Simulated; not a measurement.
# Ta2Si2O: from a guess to a relaxed structure, part 2 of 3

Aim: relax a trial structure of Ta2Si2O and see where it ends.

DFT PBE, scalar-relativistic, plane waves, PAW.

**4. Coarse relaxation**

Input file input.yaml:

```yaml
crystal:
  lattice:
    - [-1.91690924, 1.91690924, 4.76867936]
    - [1.91690924, -1.91690924, 4.76867936]
    - [1.91690924, 1.91690924, -4.76867936]
  atoms:
    - { symbol: Ta, position: [0.37799999, 0.37799999, 0.0] }
    - { symbol: Ta, position: [0.62200001, 0.62200001, 0.0] }
    - { symbol: Si, position: [0.75, 0.25, 0.5] }
    - { symbol: Si, position: [0.25, 0.75, 0.5] }
    - { symbol: O, position: [0.0, 0.0, 0.0] }
basis:
  ecutwfc: 420
kpoints:
  mp_grid: { grid: [6, 6, 6] }
hamiltonian:
  xc: pbe
scf:
  occupations: { method: gaussian, width: 0.1 }
  lower_state_search: "off"
output:
  forces: true
  stress: true
  eigenvalues: true
relax:
  adjacent_minimum: "off"
  f_tol: 0.04
  max_steps: 70
  cell: { stress_tol: 0.4 }
```

Run with:

```sh
$ dft run input.yaml --threads 1 --pin off --max-ram 2560MiB --backend cpu --events-out ev --progress --plain --runs-dir out
```

What it wrote:

```text
Warning: RAYON_NUM_THREADS=1 ignored (pool sized by the plan → 1); use --threads N
basis.fft_grid_basis auto: the FFT boxes are laid along the combinations [[1, 0, 1], [0, 1, 1], [0, 0, 1]] of the cell's own vectors, 3.834, 3.834 and 5.485 Å long. The dense box has 27×27×40 points. Along the cell's own vectors, as sized, it would have 40×40×40, 2.19 times as many. Of the 16 symmetry operations that the crystal satisfies within crystal.symmetry.tolerance (time reversal apart; of a slab, those that keep its plane) the dense box along the cell's own vectors carries 16, and the one as laid loses 12 of those. basis.fft_grid_basis: typed keeps the cell's own vectors: state it where this run's energies or levels are differenced outside the engine with another run's, or held beside a run that keeps those vectors.
Engine: dft, x86_64-unknown-linux-gnu
Pseudopotentials: kind: paw
Pseudopotential: Ta, paw, valence charge 13, recommended cutoff 420 eV (normal), Ta.paw
Pseudopotential: Si, paw, valence charge 4, recommended cutoff 420 eV (normal), Si.paw
Pseudopotential: O, paw, valence charge 6, recommended cutoff 420 eV (normal), O.paw
Functional definition: PBE
  parameter kappa = 0.804
  parameter beta = 0.06672455060314922
  exchange = pbe_x(kappa = kappa, mu = beta*pi^2/3)
  correlation = pbe_c(beta = beta)
Crystal: 5 atoms, lattice volume = 70.091 Å³
Basis set: ecut = 420 eV, 1355 PW (Γ), FFT grids on a1+a3, a2+a3, a3, exchange–correlation on 54×54×80 points (8 copies of the dense FFT grid, shifted against one another)
Bands: 25, of which v1, the nominal top of the filled ones, is band 20 counted from 1 (19 counted from 0)
Symmetry: 16 space group operations
Space group: I4/mmm (ITA 139), of the structure as read, at distance tolerance 4.1e-5 Å
k-points: 30 of 216
Non-local potential: Ta, projectors of the file, l = 0: 3, l = 1: 2, l = 2: 2, l = 3: 1
Non-local potential: Si, projectors of the file, l = 0: 2, l = 1: 2, l = 2: 2
Non-local potential: O, projectors of the file, l = 0: 2, l = 1: 2, l = 2: 1
PAW form: soft (Blöchl's): semilocal exchange-correlation on the pseudo side does not see the compensation charge
PAW one-centre angular grid: Ta, 590 points (default); XC on 64 Gauss nodes
PAW one-centre angular grid: Si, 110 points (default); XC on 64 Gauss nodes
PAW one-centre angular grid: O, 110 points (default); XC on 64 Gauss nodes
Initial density: superposition of atomic densities (neutral atoms: chi_scale 0, normalization atom), corrected by the library's trained network
Initial wavefunctions: pseudopotential atomic-orbital guess
Functional: x = pbe(κ = 0.804, μ = 0.2195149727645171), c = pbe(β = 0.06672455060314922)
SCF iter   1: F=—  HF=-21692.795969 eV  |F-HF|=—  |Δ(HF+E_count)|=         —  Δρ=1.19e-2  dr2=1.29e-1  ethr=1.77e-3  ⟨swp⟩=6.0  Hψ=3686  notcnv=0
preconditioner: auto → Kerker (q_TF=auto, 2.485 Å⁻¹)  [metal: Δε(μ)=0.037 eV  Ē_g=6.578 eV  σ=0.100 eV  W_gap=0.20  n_scr=14 (ndim 8)  ℏωp=21.7 eV  f_vac=0.000  D(μ)=3.97/eV (n_scr^D=32)]
SCF iter   2: F=—  HF=-21692.780799 eV  |F-HF|=—  |Δ(HF+E_count)|=   1.52e-2  Δρ=6.58e-3  dr2=3.97e-2  ethr=3.22e-4  ⟨swp⟩=1.1  Hψ=992  notcnv=0  defer=1
SCF iter   3: F=—  HF=-21692.773673 eV  |F-HF|=—  |Δ(HF+E_count)|=   7.13e-3  Δρ=8.51e-4  dr2=4.79e-4  ethr=9.93e-5  ⟨swp⟩=2.1  Hψ=1061  notcnv=0  defer=1
SCF iter   4: F=—  HF=-21692.773689 eV  |F-HF|=—  |Δ(HF+E_count)|=   1.56e-5  Δρ=2.19e-4  dr2=3.36e-5  ethr=1.20e-6  ⟨swp⟩=2.5  Hψ=1268  notcnv=0  defer=1
SCF iter   5: F=—  HF=-21692.773712 eV  |F-HF|=—  |Δ(HF+E_count)|=   2.32e-5  Δρ=6.12e-5  dr2=2.72e-6  ethr=8.40e-8  ⟨swp⟩=2.4  Hψ=1077  notcnv=0  defer=1
SCF iter   6: F=-21692.773713 eV  HF=-21692.773713 eV  |F-HF|=2.38e-8  |Δ(HF+E_count)|=   9.47e-7  Δρ=1.17e-5  dr2=7.68e-8  ethr=2.50e-10  ⟨swp⟩=5.9  Hψ=3778  notcnv=0
SCF 1 converged in 6 iterations: F = -21692.773713 eV  dr2 = 7.68e-8
relax step   1: F+E_penalty+E_count = -21692.77371301 eV  Δ(F+E_penalty+E_count) = +0.000e0 eV  max|allowed force component| = 4.223e0 eV/Å  Δτ_max = 0.0000 Å  P = +52.991 GPa  Ω = 70.091 Å³  (6 SCF iters, dr2 threshold 1.00e-7 eV, accepted)
Crystal: 5 atoms, lattice volume = 76.016 Å³
Basis set: ecut = 420 eV, 1517 PW (Γ), FFT grids on a1+a3, a2+a3, a3, exchange–correlation on 54×54×80 points (8 copies of the dense FFT grid, shifted against one another)
Initial density: handed on by an earlier stage of this run
Initial wavefunctions: those handed on with the density
SCF iter   1: F=—  HF=-21695.269236 eV  |F-HF|=—  |Δ(HF+E_count)|=         —  Δρ=3.30e-2  dr2=1.58e0  ethr=3.10e-3  ⟨swp⟩=6.3  Hψ=3537  notcnv=0
preconditioner: auto → Kerker (q_TF=auto, 2.451 Å⁻¹)  [metal: Δε(μ)=0.008 eV  Ē_g=6.339 eV  σ=0.100 eV  W_gap=0.05  n_scr=14 (ndim 8)  ℏωp=20.9 eV  f_vac=0.000  D(μ)=2.62/eV (n_scr^D=22)]
SCF iter   2: F=—  HF=-21695.111078 eV  |F-HF|=—  |Δ(HF+E_count)|=   1.58e-1  Δρ=1.41e-2  dr2=4.25e-1  ethr=3.10e-3  ⟨swp⟩=1.4  Hψ=1007  notcnv=0  defer=6
SCF iter   3: F=—  HF=-21695.038193 eV  |F-HF|=—  |Δ(HF+E_count)|=   7.29e-2  Δρ=2.76e-3  dr2=1.83e-2  ethr=1.06e-3  ⟨swp⟩=2.0  Hψ=923  notcnv=0  defer=9
SCF iter   4: F=—  HF=-21695.033569 eV  |F-HF|=—  |Δ(HF+E_count)|=   4.62e-3  Δρ=8.47e-4  dr2=8.86e-4  ethr=4.56e-5  ⟨swp⟩=2.3  Hψ=1211  notcnv=0  defer=9
SCF iter   5: F=—  HF=-21695.033569 eV  |F-HF|=—  |Δ(HF+E_count)|=   8.43e-7  Δρ=2.20e-4  dr2=4.43e-5  ethr=2.21e-6  ⟨swp⟩=2.0  Hψ=1068  notcnv=0  defer=9
SCF iter   6: F=—  HF=-21695.033594 eV  |F-HF|=—  |Δ(HF+E_count)|=   2.43e-5  Δρ=4.11e-5  dr2=1.30e-6  ethr=1.11e-7  ⟨swp⟩=2.3  Hψ=1000  notcnv=0  defer=9
SCF iter   7: F=-21695.033594 eV  HF=-21695.033594 eV  |F-HF|=1.06e-8  |Δ(HF+E_count)|=   6.20e-7  Δρ=1.05e-5  dr2=1.33e-7  ethr=1.25e-9  ⟨swp⟩=7.2  Hψ=3250  notcnv=0
SCF 2 converged in 7 iterations: F = -21695.033594 eV  dr2 = 1.33e-7
relax step   2: F+E_penalty+E_count = -21695.03359439 eV  Δ(F+E_penalty+E_count) = -2.260e0 eV  max|allowed force component| = 2.467e0 eV/Å  Δτ_max = 0.0476 Å  P = +30.339 GPa  Ω = 76.016 Å³  energy of the carried Pulay correction = -8.378e-3 eV  (7 SCF iters, dr2 threshold 5.00e-7 eV, accepted)
Crystal: 5 atoms, lattice volume = 79.781 Å³
Basis set: ecut = 420 eV, 1581 PW (Γ), FFT grids on a1+a3, a2+a3, a3, exchange–correlation on 54×54×80 points (8 copies of the dense FFT grid, shifted against one another)
iter 1 solved again at ethr=1.63e-3 eV; its pass at ethr=3.10e-3 eV (dr2=6.53e-1 eV) is discarded
SCF iter   1: F=—  HF=-21696.572523 eV  |F-HF|=—  |Δ(HF+E_count)|=         —  Δρ=2.01e-2  dr2=6.50e-1  ethr=1.63e-3  ⟨swp⟩=1.0  Hψ=4323  notcnv=0
preconditioner: auto → Resta (q_TF=auto, 2.432 Å⁻¹)  ε∞=11.9  [insulator: Δε(μ)=0.103 eV  Ē_g=6.157 eV  σ=0.100 eV  W_gap=0.50  n_scr=24 (ndim 8)  ℏωp=20.4 eV  f_vac=0.000  D(μ)=2.83/eV (n_scr^D=24)  ε∞_Penn≈11.9]
SCF iter   2: F=—  HF=-21696.498632 eV  |F-HF|=—  |Δ(HF+E_count)|=   7.39e-2  Δρ=8.10e-3  dr2=1.40e-1  ethr=1.62e-3  ⟨swp⟩=1.6  Hψ=779  notcnv=0
preconditioner: auto → Kerker (q_TF=auto, 2.432 Å⁻¹)  [metal: Δε(μ)=0.034 eV  Ē_g=6.124 eV  σ=0.100 eV  W_gap=0.19  n_scr=24 (ndim 8)  ℏωp=20.4 eV  f_vac=0.000  D(μ)=3.08/eV (n_scr^D=32)]
SCF iter   3: F=—  HF=-21696.475048 eV  |F-HF|=—  |Δ(HF+E_count)|=   2.36e-2  Δρ=1.49e-3  dr2=4.17e-3  ethr=3.49e-4  ⟨swp⟩=1.3  Hψ=935  notcnv=0  defer=1
SCF iter   4: F=—  HF=-21696.474204 eV  |F-HF|=—  |Δ(HF+E_count)|=   8.44e-4  Δρ=4.42e-4  dr2=1.84e-4  ethr=1.04e-5  ⟨swp⟩=2.1  Hψ=1058  notcnv=0  defer=1
SCF iter   5: F=—  HF=-21696.474230 eV  |F-HF|=—  |Δ(HF+E_count)|=   2.55e-5  Δρ=7.72e-5  dr2=4.27e-6  ethr=4.60e-7  ⟨swp⟩=2.0  Hψ=1089  notcnv=0  defer=1
SCF iter   6: F=-21696.474231 eV  HF=-21696.474231 eV  |F-HF|=8.22e-8  |Δ(HF+E_count)|=   1.08e-6  Δρ=1.55e-5  dr2=1.50e-7  ethr=1.25e-9  ⟨swp⟩=8.0  Hψ=3754  notcnv=0
SCF 3 converged in 6 iterations: F = -21696.474231 eV  dr2 = 1.50e-7
relax step   3: F+E_penalty+E_count = -21696.47423069 eV  Δ(F+E_penalty+E_count) = -1.441e0 eV  max|allowed force component| = 1.051e0 eV/Å  Δτ_max = 0.0507 Å  P = +16.766 GPa  Ω = 79.781 Å³  energy of the carried Pulay correction = -1.336e-2 eV  (6 SCF iters, dr2 threshold 5.00e-7 eV, accepted)
[... from here on, the SCF cycles and remarks between the steps are left out ...]
relax step   4: F+E_penalty+E_count = -21697.52388162 eV  Δ(F+E_penalty+E_count) = -1.050e0 eV  max|allowed force component| = 1.403e-1 eV/Å  Δτ_max = 0.0361 Å  P = +7.694 GPa  Ω = 81.992 Å³  energy of the carried Pulay correction = -1.617e-2 eV  (6 SCF iters, dr2 threshold 5.00e-7 eV, accepted)
relax step   5: F+E_penalty+E_count = -21698.40218695 eV  Δ(F+E_penalty+E_count) = -8.783e-1 eV  max|allowed force component| = 7.799e-3 eV/Å  Δτ_max = 0.0195 Å  P = +1.932 GPa  Ω = 82.634 Å³  energy of the carried Pulay correction = -1.697e-2 eV  (6 SCF iters, dr2 threshold 5.00e-7 eV, accepted)
relax step   6: F+E_penalty+E_count = -21699.26583426 eV  Δ(F+E_penalty+E_count) = -8.636e-1 eV  max|allowed force component| = 4.575e-1 eV/Å  Δτ_max = 0.0272 Å  P = +0.447 GPa  Ω = 80.061 Å³  energy of the carried Pulay correction = -1.372e-2 eV  (6 SCF iters, dr2 threshold 5.00e-7 eV, accepted)
relax step   7: F+E_penalty+E_count = -21700.08905763 eV  Δ(F+E_penalty+E_count) = -8.232e-1 eV  max|allowed force component| = 2.040e-1 eV/Å  Δτ_max = 0.0096 Å  P = +0.681 GPa  Ω = 76.381 Å³  energy of the carried Pulay correction = -8.871e-3 eV  (6 SCF iters, dr2 threshold 5.00e-7 eV, accepted)
relax step   8: F+E_penalty+E_count = -21700.56561157 eV  Δ(F+E_penalty+E_count) = -4.766e-1 eV  max|allowed force component| = 5.136e-1 eV/Å  Δτ_max = 0.0087 Å  P = +1.995 GPa  Ω = 72.765 Å³  energy of the carried Pulay correction = -3.866e-3 eV  (6 SCF iters, dr2 threshold 5.00e-7 eV, accepted)
relax step   9: F+E_penalty+E_count = -21700.65709822 eV  Δ(F+E_penalty+E_count) = -9.149e-2 eV  max|allowed force component| = 4.449e-1 eV/Å  Δτ_max = 0.0250 Å  P = +0.340 GPa  Ω = 72.119 Å³  energy of the carried Pulay correction = -2.946e-3 eV  (6 SCF iters, dr2 threshold 5.00e-7 eV, accepted)
relax step  10: F+E_penalty+E_count = -21700.67010410 eV  Δ(F+E_penalty+E_count) = -1.301e-2 eV  max|allowed force component| = 1.621e-2 eV/Å  Δτ_max = 0.0112 Å  P = -0.005 GPa  Ω = 72.337 Å³  energy of the carried Pulay correction = -3.258e-3 eV  (6 SCF iters, dr2 threshold 5.00e-7 eV, accepted)
relax step  11: F+E_penalty+E_count = -21701.17723528 eV  Δ(F+E_penalty+E_count) = -5.071e-1 eV  max|allowed force component| = 1.205e-1 eV/Å  Δτ_max = 0.0000 Å  P = +5.207 GPa  Ω = 72.337 Å³  stress off target by 1.39e1 GPa  SCF on the basis re-selected at this cell (its energy is not comparable with the rows above)  (7 SCF iters)
relax step  12: F+E_penalty+E_count = -21701.29071977 eV  Δ(F+E_penalty+E_count) = -1.135e-1 eV  max|allowed force component| = 1.265e-1 eV/Å  Δτ_max = 0.0052 Å  P = -0.485 GPa  Ω = 74.112 Å³  energy of the carried Pulay correction = -2.745e-3 eV  (6 SCF iters, dr2 threshold 5.00e-7 eV, accepted)
relax step  13: F+E_penalty+E_count = -21701.29634869 eV  Δ(F+E_penalty+E_count) = -5.629e-3 eV  max|allowed force component| = 1.571e-2 eV/Å  Δτ_max = 0.0060 Å  P = +0.051 GPa  Ω = 73.785 Å³  energy of the carried Pulay correction = -2.270e-3 eV  (6 SCF iters, dr2 threshold 5.00e-7 eV, accepted)
Basis set: ecut = 420 eV, 1475 PW (Γ), FFT grids on a1+a3, a2+a3, a3, exchange–correlation on 48×48×100 points (8 copies of the dense FFT grid, shifted against one another)
iter 1 solved again at ethr=8.92e-7 eV; its pass at ethr=3.10e-3 eV (dr2=3.57e-4 eV) is discarded
SCF iter   1: F=—  HF=-21701.300144 eV  |F-HF|=—  |Δ(HF+E_count)|=         —  Δρ=3.37e-4  dr2=7.36e-6  ethr=8.92e-7  ⟨swp⟩=3.0  Hψ=5347  notcnv=0
preconditioner: auto → Kerker (q_TF=auto, 2.464 Å⁻¹)  [metal: Δε(μ)=0.022 eV  Ē_g=7.146 eV  σ=0.100 eV  W_gap=0.12  n_scr=20 (ndim 8)  ℏωp=21.2 eV  f_vac=0.000  D(μ)=4.02/eV (n_scr^D=42)]
SCF iter   2: F=—  HF=-21701.300228 eV  |F-HF|=—  |Δ(HF+E_count)|=   8.41e-5  Δρ=1.70e-4  dr2=1.51e-6  ethr=1.84e-8  ⟨swp⟩=2.0  Hψ=1029  notcnv=0
SCF iter   3: F=—  HF=-21701.300266 eV  |F-HF|=—  |Δ(HF+E_count)|=   3.79e-5  Δρ=1.50e-5  dr2=2.17e-8  ethr=3.78e-9  ⟨swp⟩=2.0  Hψ=1100  notcnv=0
iter 4 did not close the SCF: its close was put off for the readings that it lacked (scf_convergence_deferred on its scf_iter line)
SCF iter   4: F=-21701.300266 eV  HF=-21701.300266 eV  |F-HF|=6.73e-10  |Δ(HF+E_count)|=   2.53e-7  Δρ=1.47e-6  dr2=1.02e-9  ethr=5.44e-11  ⟨swp⟩=2.0  Hψ=1113  notcnv=0
iter 5 did not close the SCF: its close was put off for the readings that it lacked (scf_convergence_deferred on its scf_iter line)
SCF iter   5: F=-21701.300266 eV  HF=-21701.300266 eV  |F-HF|=1.09e-11  |Δ(HF+E_count)|=   1.07e-9  Δρ=2.30e-7  dr2=5.53e-11  ethr=2.55e-12  ⟨swp⟩=2.0  Hψ=1099  notcnv=0
SCF iter   6: F=-21701.300266 eV  HF=-21701.300266 eV  |F-HF|=3.64e-12  |Δ(HF+E_count)|=  7.28e-12  Δρ=4.67e-8  dr2=3.29e-12  ethr=1.00e-12  ⟨swp⟩=2.0  Hψ=2131  notcnv=0
SCF 14 converged in 6 iterations: F = -21701.300266 eV  dr2 = 3.29e-12
relax step  14: F+E_penalty+E_count = -21701.30026629 eV  Δ(F+E_penalty+E_count) = -3.918e-3 eV  max|allowed force component| = 1.553e-2 eV/Å  Δτ_max = 0.0000 Å  P = +0.088 GPa  Ω = 73.785 Å³  stress off target by 3.45e-1 GPa  SCF on the basis re-selected at this cell (its energy is not comparable with the rows above)  (6 SCF iters)
basis re-selected at this cell: Δ(F+E_penalty+E_count) = -3.918e-3 eV, ΔP = +0.037 GPa vs the last step (what re-selecting the basis moved, of the pressure what is left beyond the Pulay correction that the steps carried, after the strain that the cell walked since its last selection, with what the two solves' SCF thresholds leave and, on support functions, any second-order correction that the steps lacked; it is no measure of the basis error at this ecutwfc). The dense FFT grid was sized anew with the basis: this SCF ran on 24×24×50 points, the steps before it on 24×24×48, so part of this shift can come from that change (see relax.cell in the input reference). This SCF's stress stands 3.45e-1 GPa from its target on what of the cell is left free (relax.cell.stress_tol is 4.00e-1 GPa) and its largest allowed force component is 1.55e-2 eV/Å (relax.f_tol is 4.00e-2 eV/Å): within both
SCF converged after 6 iterations
Free energy (F): -21701.300266 eV
Harris-Foulkes:  -21701.300266 eV  (|F-HF|=3.64e-12)
Internal energy: -21701.280172 eV  (E = F + TS)
E sigma→0 (E₀):  -21701.290219 eV
Entropy (-TS):   -0.020094 eV (-4.019 meV/atom)
Fermi energy:    14.433809 eV
--- Per-component energies (eV) ---
  E_band       = -254.065316
  E_kinetic    = 990.629543
  E_local      = -1823.867350  (includes V_loc(G=0)·N_el)
  E_nonlocal   = 129.416236
  E_hartree    = 656.512537
  E_xc         = -623.246199
  E_vxc        = -598.628913  (∫ρ·V_xc dr)
  E_paw        = -17975.363262  (= ΣΔE_a)
  E_vpaw       = -264.642526  (= ΣTr[D̂ρ^β])
  E_aug_tail   = 0.002588  (compensation charges beyond the density's cutoff)
  E_ewald      = -3055.364265
  E_smearing   = -0.020094  (= −TS)
  E_closure    = 0.000000  (closes the sum)
  Σ components = -21701.300266   (vs F -21701.300266, Δ=0.00e0)
--- Forces (eV/Å), atoms counted from 1 ---
  atom   1  Ta     0.00000000     0.00000000     0.01553341
  atom   2  Ta     0.00000000     0.00000000    -0.01553341
  atom   3  Si     0.00000000    -0.00000000     0.00000000
  atom   4  Si     0.00000000     0.00000000     0.00000000
  atom   5  O      0.00000000     0.00000000    -0.00000000
  max |Σ_I F_I| component: 6.94e-18 eV/Å
--- Stress (GPa, compression-positive) ---
       -0.040746       0.000000       0.000000
        0.000000      -0.040746      -0.000000
       -0.000000       0.000000       0.345012
  P = ⅓ Tr σ = 0.0878 GPa (0.878 kbar)
--- Band table (eV; the first three rows and the last of 30) ---
  k-point 0: bands = ["-54.0699", "-54.0427", "-20.7801", "-20.5067", "-20.5067", "-20.4652", "-20.4652", "-20.3464", "-4.3727", "0.9232", "7.0348", "10.3385", "10.3385", "10.7610", "11.3368", "11.3368", "11.3553", "11.5708", "11.5841", "13.2615", "13.9123", "14.9604", "14.9604", "16.6435", "17.1043"]
  k-point 1: bands = ["-54.0658", "-54.0388", "-20.7630", "-20.5604", "-20.5555", "-20.5150", "-20.5127", "-20.3366", "-4.2499", "1.5969", "7.8514", "9.0696", "9.6113", "9.6127", "9.7069", "10.7246", "12.0030", "12.2524", "13.3580", "13.5338", "14.8510", "14.9547", "15.0506", "15.8508", "16.3801"]
  k-point 2: bands = ["-54.0577", "-54.0309", "-20.7301", "-20.6582", "-20.6521", "-20.6074", "-20.6067", "-20.3177", "-4.0604", "3.6307", "7.3379", "7.7728", "8.7409", "8.9103", "9.4662", "10.8500", "10.8764", "11.9018", "13.1738", "14.7728", "15.0696", "15.6245", "16.1266", "16.3095", "16.5727"]
  k-point 29: bands = ["-54.0698", "-54.0429", "-20.7667", "-20.5075", "-20.5075", "-20.4645", "-20.4645", "-20.3611", "-4.3638", "0.9312", "7.7619", "8.6562", "10.1963", "10.1963", "11.0371", "11.4843", "11.4843", "11.7706", "12.0238", "14.2403", "15.3800", "15.4415", "15.4415", "16.8143", "16.9099"]
--- Relaxed structure (12 steps of the walk, 12 accepted, 2 SCFs on fresh bases) ---
  F+E_penalty+E_count = -21701.30026629 eV   max|allowed force component| = 1.553e-2 eV/Å   (the final SCF, on the basis selected at the relaxed cell)
  cell:  # Å, volume = 73.7849 Å³
    - [-1.6402070128802613, 1.6402070128802613, 6.8566227045721915]
    - [1.6402070128802613, -1.6402070128802613, 6.8566227045721915]
    - [1.6402070128802613, 1.6402070128802613, -6.8566227045721915]
  atoms:
    - { symbol: Ta, position: [0.39629427119604593, 0.39629427119604593, -1.7335604032245722e-34] }
    - { symbol: Ta, position: [0.603705728803954, 0.603705728803954, -1.4697769969401296e-36] }
    - { symbol: Si, position: [0.7500000000000001, 0.24999999999999997, 0.5000000000000001] }
    - { symbol: Si, position: [0.24999999999999997, 0.7500000000000001, 0.5000000000000001] }
    - { symbol: O, position: [8.366811214471455e-19, 8.366811214471454e-19, -8.300597232621448e-35] }
```

Wall time 23 s (1 thread of Intel Xeon 6975P-C (Granite Rapids), shared host); peak memory 0.41 GiB.

Step by step:

| step | energy from step 1 (eV/cell) | largest force component (eV/Å) | pressure (GPa) | volume (Å³) |
| --- | --- | --- | --- | --- |
| 1 | 0.0000 | 4.2234 | 52.99 | 70.09 |
| 2 | -2.2599 | 2.4670 | 30.34 | 76.02 |
| 3 | -3.7005 | 1.0511 | 16.77 | 79.78 |
| 4 | -4.7502 | 0.1403 | 7.69 | 81.99 |
| 5 | -5.6285 | 0.0078 | 1.93 | 82.63 |
| 6 | -6.4921 | 0.4575 | 0.45 | 80.06 |
| 7 | -7.3153 | 0.2040 | 0.68 | 76.38 |
| 8 | -7.7919 | 0.5136 | 2.00 | 72.76 |
| 9 | -7.8834 | 0.4449 | 0.34 | 72.12 |
| 10 | -7.8964 | 0.0162 | 0.00 | 72.34 |
| 11 | -8.4035 | 0.1205 | 5.21 | 72.34 |
| 12 | -8.5170 | 0.1265 | -0.48 | 74.11 |
| 13 | -8.5226 | 0.0157 | 0.05 | 73.78 |
| 14 | -8.5266 | 0.0155 | 0.09 | 73.78 |

Step 1 is the start. Steps 11, 14 each repeat the geometry before them on a plane-wave basis chosen anew, so the energy can jump there without any move.

Lengths and angles in the start's conventional setting:

|  | before | after | change |
| --- | --- | --- | --- |
| a (Å) | 3.834 | 3.280 | -14.4 % |
| b (Å) | 3.834 | 3.280 | -14.4 % |
| c (Å) | 9.537 | 13.713 | +43.8 % |
| volume (Å³/atom) | 14.02 | 14.76 | +5.3 % |
| shortest distance (Å) | 2.273 | 2.320 | +2.1 % |
| space group (0.01 Å) | I4/mmm | I4/mmm | same |

The run keeps the 16 symmetry operations of the start, so it could not have lowered the symmetry.

**5. Spin check on a coarse mesh**

Input file input.yaml:

```yaml
crystal:
  lattice:
    - [-1.6402070129, 1.6402070129, 6.8566227046]
    - [1.6402070129, -1.6402070129, 6.8566227046]
    - [1.6402070129, 1.6402070129, -6.8566227046]
  atoms:
    - { symbol: Ta, position: [0.3962942712, 0.3962942712, 0.0], spin: 1.0 }
    - { symbol: Ta, position: [0.6037057288, 0.6037057288, 0.0], spin: 1.0 }
    - { symbol: Si, position: [0.75, 0.25, 0.5] }
    - { symbol: Si, position: [0.25, 0.75, 0.5] }
    - { symbol: O, position: [0.0, 0.0, 0.0] }
basis:
  ecutwfc: 420
kpoints:
  mp_grid: { grid: [8, 8, 8] }
hamiltonian:
  xc: pbe
scf:
  occupations: { method: gaussian, width: 0.1 }
  lower_state_search: "off"
output:
  forces: true
  stress: true
  eigenvalues: true
  populations: true
magnetization:
  spin_polarized: true
```

Run with:

```sh
$ dft run input.yaml --threads 1 --pin off --max-ram 2560MiB --backend cpu --events-out ev --progress --plain --runs-dir out
```

What it wrote (excerpt; [...] marks lines left out):

```text
[...]
SCF converged after 16 iterations
Magnetization: 0.0000 μB (20.0000 up, 20.0000 down)
Absolute magnetization: 0.0000 μB (∫|ρ↑−ρ↓|, with the PAW one-centre terms)
Spin contamination: 0.0000 ħ² per cell (⟨S²⟩ above its minimum at these occupations)
[...]
        0.000000       0.059215       0.000000
        0.000000       0.000000      -0.098234
  P = ⅓ Tr σ = 0.0067 GPa (0.067 kbar)
--- Band table (eV; the first three rows and the last of 118) ---
[... band rows left out ...]
[...]
--- Löwdin populations: 5 sites ---
  site symbol       q [e]    m [muB]
     0     Ta     12.5091     0.0000
     1     Ta     12.5091     0.0000
     2     Si      3.9556    -0.0000
     3     Si      3.9556    -0.0000
     4      O      6.7121    -0.0000
  spilling = 0.008965 (of n_electrons = 40.000000)
```

Run time: 13 s. Hardware: 1 thread of Intel Xeon 6975P-C (Granite Rapids), shared host; peak memory 0.49 GiB.

Per atom:

```tsv
atom	Löwdin electrons
Ta1	12.51
Ta2	12.51
Si3	3.96
Si4	3.96
O5	6.71
```

The Löwdin counts miss 0.36 of the 40 electrons, which the atomic orbitals do not span, so they are no charges.

The same cell is solved with trial moments on Ta. The largest site moment that stays is 0.00 μB and the cell's total 0.00 μB. The workflow keeps spin only above 0.25 μB on a site, so the next run goes without spin.

(Continued in part 3 of 3.)
